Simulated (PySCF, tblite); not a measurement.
# C3H13BO2Si3: geometry, infrared bands and NMR shifts

What infrared bands and NMR shifts should C3H13BO2Si3 (`C=CCOB(O)[SiH]([SiH3])[SiH3]`) show?

The runs use tblite 0.8.0 and PySCF 2.14.0, with density-fitted response routines of our own; the level of theory stands in each step. All values are computed, except where a source is named. Atoms are numbered from 0 throughout.

## (1) Starting geometry

22 atoms, charge 0, multiplicity 1; geometry from: force field or distance geometry start.

Bonds of the start (Å): C0–C1 1.35, C1–C2 1.46, C2–O3 1.38, O3–B4 1.44, B4–O5 1.48, B4–Si6 1.94, Si6–Si7 2.22, Si6–Si8 2.23, C0–H9 1.09, C0–H10 1.07, C1–H11 1.08, C2–H12 1.10, C2–H13 1.13, O5–H14 1.00, Si6–H15 1.47, Si7–H16 1.48, Si7–H17 1.48, Si7–H18 1.49, Si8–H19 1.47, Si8–H20 1.47, Si8–H21 1.47.

## (2) Relaxing the molecule with GFN2-xTB

What the job is given:

```
{"job": {"kind": "relax", "xc": "GFN2-xTB", "basis": "xTB"}, "charge": 0, "multiplicity": 1}
C      4.159200    -0.435800     0.732200
C      2.917700    -0.968500     0.713800
C      1.958500    -0.433800    -0.245100
O      0.811900     0.115000     0.300000
B     -0.020500     0.585000    -0.783000
O      0.466500     1.791600    -1.485400
Si    -1.934000     0.299600    -0.860400
Si    -2.520900    -1.759900    -0.272200
Si    -2.856000     1.688800     0.627500
H      4.398100     0.377900     0.042800
H      4.928700    -0.757100     1.398900
H      2.610900    -1.767600     1.374500
H      2.459800     0.337900    -0.843400
H      1.635800    -1.302700    -0.891500
H      0.627900     2.478900    -0.782500
H     -2.393600     0.633700    -2.220800
H     -3.661200    -2.206700    -1.107200
H     -1.440200    -2.758300    -0.422700
H     -3.035900    -1.748200     1.129400
H     -3.950300     2.395600    -0.042900
H     -3.376700     0.866000     1.734700
H     -1.795900     2.588000     1.101000
```

On the command line:

```bash
$ OMP_NUM_THREADS=1 python probes_run.py task.json out
```

This one command runs all jobs of the session in turn.

What it wrote:

```text
step      E/eV     max force
  0    -749.66280    2.700
  1    -750.00647    2.190
  2    -750.14681    1.017
  3    -750.21014    0.795
  4    -750.32812    0.750
  5    -750.40615    0.965
  6    -750.50503    1.039
  7    -750.58089    0.873
  8    -750.69297    0.825
  9    -750.78936    0.730
 10    -750.84776    0.703
 11    -750.85979    1.492
 12    -750.91400    0.410
 13    -750.93656    0.340
 14    -750.97948    0.513
 15    -750.99588    0.512
 16    -751.04125    0.622
 17    -751.07311    0.540
 18    -751.11009    0.519
 19    -751.12490    0.985
 20    -751.14648    0.390
 21    -751.16380    0.340
 22    -751.19399    0.496
 23    -751.22908    0.562
 24    -751.27198    0.420
 25    -751.29522    0.282
 26    -751.30955    0.233
 27    -751.31930    0.363
 28    -751.32805    0.253
 29    -751.33705    0.175
 30    -751.34383    0.188
 31    -751.34907    0.202
 32    -751.35504    0.177
 33    -751.36048    0.164
 34    -751.36536    0.145
 35    -751.36947    0.210
 36    -751.37293    0.197
 37    -751.37570    0.121
 38    -751.37777    0.092
 39    -751.37946    0.099
 40    -751.38124    0.111
 41    -751.38322    0.106
 42    -751.38516    0.108
 43    -751.38694    0.100
 44    -751.38861    0.095
 45    -751.39020    0.086
 46    -751.39157    0.089
 47    -751.39259    0.082
 48    -751.39338    0.066
 49    -751.39413    0.076
 50    -751.39491    0.072
 51    -751.39569    0.072
 52    -751.39643    0.062
 53    -751.39713    0.064
 54    -751.39780    0.051
 55    -751.39847    0.057
 56    -751.39915    0.053
 57    -751.39988    0.077
 58    -751.40073    0.090
 59    -751.40170    0.087
 60    -751.40273    0.080
 61    -751.40374    0.066
 62    -751.40459    0.075
 63    -751.40526    0.057
 64    -751.40584    0.058
 65    -751.40641    0.056
 66    -751.40704    0.067
 67    -751.40784    0.082
 68    -751.40897    0.084
 69    -751.41041    0.130
 70    -751.41194    0.133
 71    -751.41334    0.089
 72    -751.41443    0.086
 73    -751.41553    0.081
 74    -751.41676    0.092
 75    -751.41848    0.080
 76    -751.41944    0.062
 77    -751.42045    0.067
 78    -751.42138    0.077
 79    -751.42250    0.089
 80    -751.42370    0.110
 81    -751.42491    0.108
 82    -751.42594    0.081
 83    -751.42678    0.070
 84    -751.42740    0.062
 85    -751.42807    0.070
 86    -751.42875    0.068
 87    -751.42975    0.051
 88    -751.43027    0.059
 89    -751.43104    0.050
 90    -751.43146    0.045
 91    -751.43179    0.036
 92    -751.43204    0.036
 93    -751.43239    0.060
 94    -751.43301    0.082
 95    -751.43408    0.095
 96    -751.43548    0.085
 97    -751.43670    0.081
 98    -751.43741    0.075
 99    -751.43782    0.092
100    -751.43836    0.053
101    -751.43935    0.044
102    -751.44008    0.056
103    -751.44086    0.066
104    -751.44155    0.068
105    -751.44270    0.070
106    -751.44385    0.107
107    -751.44503    0.089
108    -751.44642    0.102
109    -751.44794    0.085
110    -751.44896    0.083
111    -751.44962    0.071
112    -751.45020    0.055
113    -751.45085    0.067
114    -751.45151    0.055
115    -751.45198    0.044
116    -751.45227    0.033
117    -751.45248    0.036
118    -751.45274    0.045
119    -751.45307    0.046
120    -751.45337    0.039
121    -751.45358    0.029
122    -751.45374    0.032
123    -751.45390    0.031
124    -751.45410    0.033
125    -751.45432    0.035
126    -751.45452    0.037
127    -751.45470    0.039
128    -751.45491    0.047
129    -751.45525    0.050
130    -751.45586    0.068
131    -751.45682    0.091
132    -751.45789    0.087
133    -751.45896    0.087
134    -751.46003    0.107
135    -751.46115    0.108
136    -751.46230    0.096
137    -751.46351    0.111
138    -751.46466    0.119
139    -751.46585    0.086
140    -751.46676    0.054
141    -751.46725    0.049
142    -751.46753    0.033
143    -751.46776    0.028
144    -751.46798    0.032
145    -751.46824    0.039
146    -751.46850    0.038
147    -751.46873    0.037
148    -751.46893    0.029
149    -751.46910    0.026
150    -751.46923    0.026
151    -751.46934    0.026
152    -751.46941    0.022
153    -751.46948    0.018
154    -751.46953    0.017
155    -751.46958    0.015
156    -751.46961    0.013
157    -751.46963    0.009
```

Step by step: (not every step is listed)

| step | energy from step 0 (eV) | largest force (eV/Å) |
| --- | --- | --- |
| 0 | 0.0000 | 2.6995 |
| 1 | -0.3437 | 2.1897 |
| 2 | -0.4840 | 1.0167 |
| 3 | -0.5473 | 0.7949 |
| 4 | -0.6653 | 0.7496 |
| 5 | -0.7434 | 0.9647 |
| 6 | -0.8422 | 1.0391 |
| 7 | -0.9181 | 0.8734 |
| 8 | -1.0302 | 0.8253 |
| 22 | -1.5312 | 0.4960 |
| 36 | -1.7101 | 0.1974 |
| 50 | -1.7321 | 0.0724 |
| 64 | -1.7430 | 0.0584 |
| 78 | -1.7586 | 0.0772 |
| 92 | -1.7692 | 0.0363 |
| 106 | -1.7811 | 0.1066 |
| 120 | -1.7906 | 0.0390 |
| 134 | -1.7972 | 0.1073 |
| 148 | -1.8061 | 0.0288 |
| 152 | -1.8066 | 0.0216 |
| 153 | -1.8067 | 0.0176 |
| 154 | -1.8067 | 0.0173 |
| 155 | -1.8068 | 0.0150 |
| 156 | -1.8068 | 0.0131 |
| 157 | -1.8068 | 0.0094 |

Close pairs (by a distance rule), those that changed most:

| bond | before (Å) | after (Å) | change (Å) |
| --- | --- | --- | --- |
| B4–O5 | 1.479 | 1.353 | -0.126 |
| Si6–Si7 | 2.221 | 2.328 | +0.107 |
| Si6–Si8 | 2.235 | 2.329 | +0.095 |
| O3–B4 | 1.445 | 1.357 | -0.087 |
| C1–C2 | 1.458 | 1.500 | +0.042 |
| C2–O3 | 1.383 | 1.422 | +0.039 |
| O5–H14 | 0.996 | 0.960 | -0.036 |
| C2–H13 | 1.130 | 1.097 | -0.034 |

The next job starts from the end point, and lists it.

## (3) Vibrational analysis with GFN2-xTB

What the job is given:

```
{"job": {"kind": "ir", "xc": "GFN2-xTB", "basis": "xTB"}, "charge": 0, "multiplicity": 1}
C      3.755965     0.156608     0.784070
C      2.792024    -0.686544     0.461976
C      2.203831    -0.819236    -0.911015
O      0.786721    -0.699401    -0.899612
B      0.109357     0.427155    -0.560767
O      0.694609     1.579368    -0.160776
Si    -1.853896     0.327869    -0.643317
Si    -2.646501    -1.837496    -0.322635
Si    -2.892327     1.874428     0.754935
H      4.208360     0.811776     0.055634
H      4.148407     0.216332     1.784456
H      2.348643    -1.336313     1.204553
H      2.639630    -0.075929    -1.592405
H      2.411593    -1.820306    -1.307305
H      1.653047     1.594907    -0.103607
H     -2.308055     0.693846    -2.012902
H     -3.884654    -2.117053    -1.054103
H     -1.722553    -2.910596    -0.705902
H     -2.963787    -2.097358     1.088105
H     -4.076616     2.496108     0.156073
H     -3.369477     1.250810     1.996490
H     -2.044731     2.990412     1.185634
```

What it wrote:

```text
mode    cm-1     km/mol
  1     -25.4      0.01
  2     -12.0      0.00
  3     -11.8      0.04
  4      30.9      0.51
  5      44.6      0.03
  6      69.3      0.48
  7      80.3      0.36
  8      94.4      1.61
  9     137.9      1.27
 10     178.2      5.96
 11     229.2      5.71
 12     288.0     12.55
 13     351.3     18.87
 14     398.5     20.97
 15     400.6      3.43
 16     404.2     15.95
 17     410.8     22.71
 18     433.3      3.66
 19     463.9     16.56
 20     480.5      2.25
 21     493.6      0.15
 22     597.3    341.92
 23     607.6    181.98
 24     634.4     70.94
 25     656.8     33.70
 26     659.8    102.66
 27     769.8    854.27
 28     799.4    266.68
 29     818.0     49.59
 30     825.2    216.72
 31     829.0     55.62
 32     840.3    233.41
 33     891.6      4.03
 34     904.5     31.41
 35     926.4     32.77
 36     976.1     11.33
 37    1015.5     62.23
 38    1026.7     23.25
 39    1130.8     12.55
 40    1167.9    213.70
 41    1204.2     69.08
 42    1221.2    121.87
 43    1267.8     16.45
 44    1314.8     18.30
 45    1413.0      0.36
 46    1463.7      0.75
 47    1710.2      8.42
 48    2013.4    301.09
 49    2189.5     78.51
 50    2203.5    570.63
 51    2215.3    201.06
 52    2222.8    264.55
 53    2231.7    184.67
 54    2234.8    405.36
 55    2886.9     45.89
 56    2922.1     23.50
 57    3070.1     13.17
 58    3089.7     28.71
 59    3129.7     29.74
 60    3550.0     18.72
```

Which atoms move in the most intense modes:

| cm⁻¹ | km/mol | atoms |
| --- | --- | --- |
| 597 | 341.9 | H15 79 % |
| 770 | 854.3 | H20 17 %, H18 16 %, H21 15 %, H17 14 % |
| 799 | 266.7 | H21 17 %, H17 17 %, H16 15 %, H19 14 % |
| 840 | 233.4 | H17 35 %, H21 18 %, H16 16 %, H18 12 % |
| 2013 | 301.1 | H15 96 % |
| 2204 | 570.6 | H20 53 %, H18 41 % |
| 2223 | 264.6 | H21 62 %, H19 25 % |
| 2235 | 405.4 | H16 84 % |

## (4) NMR shieldings: PBE0/pcSseg-1

Same as in step 3 but for these lines:

```diff
@@ -1,2 +1,2 @@
-{"job": {"kind": "ir", "xc": "GFN2-xTB", "basis": "xTB"}, "charge": 0, "multiplicity": 1}
+{"job": {"kind": "nmr", "xc": "PBE0", "basis": "pcSseg-1"}, "charge": 0, "multiplicity": 1}
 C      3.755965     0.156608     0.784070
```

Method: GIAO PBE0/pcSseg-1 NMR shielding, non-relativistic, gas phase.

What it wrote:

```text
coarse grid: 19448 points
cycle   1  E = -1165.0028002890  dE =  7.550e-01  |g| = 8.132e-01  |ddm| = 4.112e+00
cycle   2  E = -1164.8990583823  dE =  1.037e-01  |g| = 1.126e+00  |ddm| = 1.422e+00
cycle   3  E = -1165.1239835606  dE = -2.249e-01  |g| = 8.492e-02  |ddm| = 8.869e-01
cycle   4  E = -1165.1253127677  dE = -1.329e-03  |g| = 2.815e-02  |ddm| = 7.708e-02
cycle   5  E = -1165.1255004576  dE = -1.877e-04  |g| = 8.246e-03  |ddm| = 2.865e-02
cycle   6  E = -1165.1255127758  dE = -1.232e-05  |g| = 3.858e-03  |ddm| = 8.914e-03
cycle   7  E = -1165.1255156293  dE = -2.853e-06  |g| = 5.706e-04  |ddm| = 3.079e-03
final grid: 172864 points
cycle   8  E = -1165.1959682801  dE = -4.999e-05  |g| = 1.042e-02  |ddm| = 3.168e-02
cycle   9  E = -1165.1959532725  dE =  1.501e-05  |g| = 1.399e-02  |ddm| = 1.537e-02
cycle  10  E = -1165.1959901375  dE = -3.687e-05  |g| = 1.295e-03  |ddm| = 8.870e-03
cycle  11  E = -1165.1959904804  dE = -3.429e-07  |g| = 2.705e-04  |ddm| = 1.211e-03
cycle  12  E = -1165.1959904923  dE = -1.188e-08  |g| = 1.370e-04  |ddm| = 2.540e-04
cycle  13  E = -1165.1959904954  dE = -3.163e-09  |g| = 3.250e-05  |ddm| = 1.038e-04
cycle  14  E = -1165.1959904956  dE = -1.960e-10  |g| = 6.294e-06  |ddm| = 3.066e-05
converged SCF energy = -1165.1959904956

GIAO shielding tensors (ppm)
atom      isotropic    diamagn.    paramagn.     s11        s22        s33       span
  0 C       62.765     254.501    -191.735    -50.076     75.596    162.776    212.852
  1 C       37.444     259.937    -222.493    -84.074     41.318    155.088    239.162
  2 C      115.955     242.944    -126.989     89.045    110.935    147.885     58.839
  3 O      176.102     399.555    -223.453     65.307    151.022    311.978    246.671
  4 B       67.786     203.835    -136.049     52.486     65.054     85.818     33.332
  5 O      177.881     392.104    -214.222     67.459    175.950    290.234    222.775
  6 Si     496.974     883.566    -386.592    466.694    505.809    518.419     51.725
  7 Si     462.238     880.585    -418.347    440.126    459.106    487.480     47.354
  8 Si     463.984     880.195    -416.211    444.920    458.975    488.057     43.137
  9 H       26.098      30.465      -4.367     22.283     26.136     29.875      7.593
 10 H       26.132      29.046      -2.915     23.061     25.363     29.970      6.909
 11 H       25.249      33.719      -8.470     21.966     25.461     28.320      6.354
 12 H       27.173      31.389      -4.215     23.956     25.722     31.842      7.886
 13 H       26.810      28.441      -1.631     22.315     26.756     31.359      9.044
 14 H       26.656      35.894      -9.238     18.892     24.248     36.829     17.938
 15 H       28.420      30.502      -2.082     25.348     25.715     34.196      8.848
 16 H       28.254      29.213      -0.959     24.630     25.677     34.456      9.826
 17 H       28.139      29.916      -1.777     24.031     26.926     33.459      9.428
 18 H       28.319      29.844      -1.524     24.831     26.386     33.740      8.910
 19 H       28.261      28.938      -0.677     24.656     25.653     34.474      9.818
 20 H       28.344      29.405      -1.060     24.617     26.628     33.788      9.171
 21 H       28.144      29.319      -1.175     23.999     26.848     33.585      9.586
```

Run time: 77 s. Hardware: 1 thread of Intel Xeon Platinum 8259CL at 2.50GHz, shared host; peak memory 1.2 GiB.

Shifts follow as δ = σ(reference) − σ, with reference shieldings (ppm) from runs at the same level and on the same kind of geometry: ¹H TMS 31.72, ¹³C TMS 186.9, ²⁹Si TMS 349.2, ¹⁷O H2O 336.1, ¹¹B BF3·OEt2 100.1. The references are single molecules in the gas phase, so shifts against H2O, NH3, PH3, H3PO4 or CFCl3 are not on the usual liquid scales and can be off by tens of ppm. Atoms listed in one row are averaged.

| atoms | environment | σ (ppm) | δ (ppm) | δ scaled to CDCl3 |
| --- | --- | --- | --- | --- |
| C1 | alkene CH | 37.4 | 149.5 | 144.0 |
| C0 | terminal =CH2 carbon | 62.8 | 124.2 | 119.3 |
| C2 | allylic sp3 CH2 bonded to O | 116.0 | 71.0 | 67.4 |
| H11 | hydrogen on an alkene CH | 25.25 | 6.47 | 6.20 |
| H9 | hydrogen on a terminal =CH2 carbon | 26.10 | 5.62 | 5.40 |
| H10 | hydrogen on a terminal =CH2 carbon | 26.13 | 5.59 | 5.37 |
| H14 | hydrogen on an oxygen bonded to B | 26.66 | 5.06 | – |
| H12, H13 | hydrogen on an allylic sp3 CH2 bonded to O | 26.99 | 4.73 | 4.56 |
| H16, H17, H18, H19, H20, H21 | hydrogen on a silicon bonded to Si | 28.24 | 3.47 | – |
| H15 | hydrogen on a silicon bonded to B, 2 Si | 28.42 | 3.30 | – |
| O3 | oxygen bonded to C, B | 176.1 | 160.0 | – |
| O5 | oxygen bonded to B, H | 177.9 | 158.2 | – |
| B4 | boron bonded to 2 O, Si | 67.8 | 32.3 | – |
| Si7, Si8 | silicon bonded to Si, 3 H | 463.1 | -114.0 | – |
| Si6 | silicon bonded to B, 2 Si, H | 497.0 | -147.8 | – |

The scaled column applies a straight-line fit of computed shieldings to shifts measured in CDCl3 (root-mean-square error 0.16 ppm for H, 1.9 ppm for C).

The run also stored atomic charges by several schemes (e):

| atoms | Mulliken | IAO | Hirshfeld | ESP fit |
| --- | --- | --- | --- | --- |
| C0 | -0.15 | -0.32 | -0.09 | -0.52 |
| C1 | -0.30 | -0.15 | -0.04 | -0.10 |
| C2 | 0.11 | -0.07 | 0.01 | 0.07 |
| O3 | -0.51 | -0.40 | -0.17 | -0.47 |
| B4 | 0.48 | 0.27 | 0.16 | 0.60 |
| O5 | -0.41 | -0.53 | -0.25 | -0.70 |
| Si6 | -0.25 | 0.13 | 0.10 | 0.00 |
| Si7, Si8 | 0.26 | 0.30 | 0.20 | 0.24 |

Mayer bond orders: C0–C1 1.95, C1–C2 1.05, C2–O3 0.85, O3–B4 1.13, B4–O5 1.23, B4–Si6 0.83, Si6–Si7 0.91, Si6–Si8 0.89.

## (5) Outcome

| quantity | value |
| --- | --- |
| strongest single infrared mode (GFN2-xTB) | 770 cm⁻¹, 854 km/mol |
| zero-point energy (GFN2-xTB) | 92.4 kcal/mol |
| ¹³C shifts against TMS (PBE0/pcSseg-1) | 149.5, 124.2, 71.0 ppm |
| ¹H shifts against TMS (PBE0/pcSseg-1, means over atoms taken as alike) | 6.47, 5.62, 5.59, 5.06, 4.73, 3.47, 3.30 ppm |
| ¹⁷O shifts against H2O (PBE0/pcSseg-1) | 160.0, 158.2 ppm |
| ¹¹B shifts against BF3·OEt2 (PBE0/pcSseg-1) | 32.3 ppm |
| ²⁹Si shifts against TMS (PBE0/pcSseg-1, means over atoms taken as alike) | -114.0, -147.8 ppm |

What this shows: Relaxing lowered the energy by 1.807 eV in 157 steps; the close pair that moved most is B4–O5, from 1.479 to 1.353 Å. The lowest mode is imaginary (25i cm⁻¹), so the xTB geometry is not a minimum. The strongest single mode, at 770 cm⁻¹, has its largest shares on H20, H18, H21 and H17 (the list is cut at 4 atoms). GFN2-xTB is a fitted tight-binding method: band positions and strengths are rough. Its intensities can rank the bands wrongly. The most deshielded carbon is C1 (alkene CH), at 149.5 ppm: an sp2 carbon of a C=C bond. H11 (hydrogen on an alkene CH) lies farthest downfield among hydrogen, at 6.47 ppm; attached to an sp2 carbon and in the plane of the double bond.
